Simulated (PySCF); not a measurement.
# C6MnN6S6 ([Mn(NCS)6]4-): the cost of one run

Programs: PySCF 2.14.0, with routines of our own; each step states its level. All values are computed. Atoms count from 0.

## 1. The system as given

19 atoms, charge -4, states of the metal's open shell are computed; geometry from: model start, shaken.

## 2. Optimising the geometry at PBE0-D3(BJ)/def2-SVP

What the job is given:

```
{"job": {"xc": "PBE0", "basis": "def2-SVP", "d3": "d3bj", "grid": 1, "maxiter": 45, "solvent": "water", "kind": "geom"}, "charge": -4, "metal": "Mn", "open_shell": "d5"}
Mn     0.000020     0.004480    -0.004110
N     -0.013360    -0.006820     2.195130
C      0.000900     0.020100     3.372620
S     -0.009310     0.007350     5.015350
N      0.001580    -0.013960    -2.210440
C      0.010430    -0.020160    -3.386860
S     -0.028520    -0.019340    -5.037630
N      2.206470    -0.019010     0.004070
C      3.382350    -0.002800    -0.037750
S      5.001920    -0.000730     0.001700
N     -2.232950    -0.007170    -0.014680
C     -3.392130     0.015910    -0.012110
S     -5.010490     0.013270    -0.008750
N     -0.001680     2.211660     0.000960
C     -0.018380     3.381140     0.020380
S     -0.023210     5.022890     0.001790
N     -0.009620    -2.179990     0.011430
C     -0.017990    -3.378880     0.008650
S     -0.002830    -4.999760    -0.001000
```

The run is started by

```bash
> OMP_NUM_THREADS=1 python lf_run.py task.json out
```

The driver reads the jobs from task.json and runs them one after another.

**Question.** How long does this first job take on 1 thread of Intel Xeon Platinum 8488C, shared host, and how much memory does it need?

About 26 min, with a peak of 2.5 GiB.
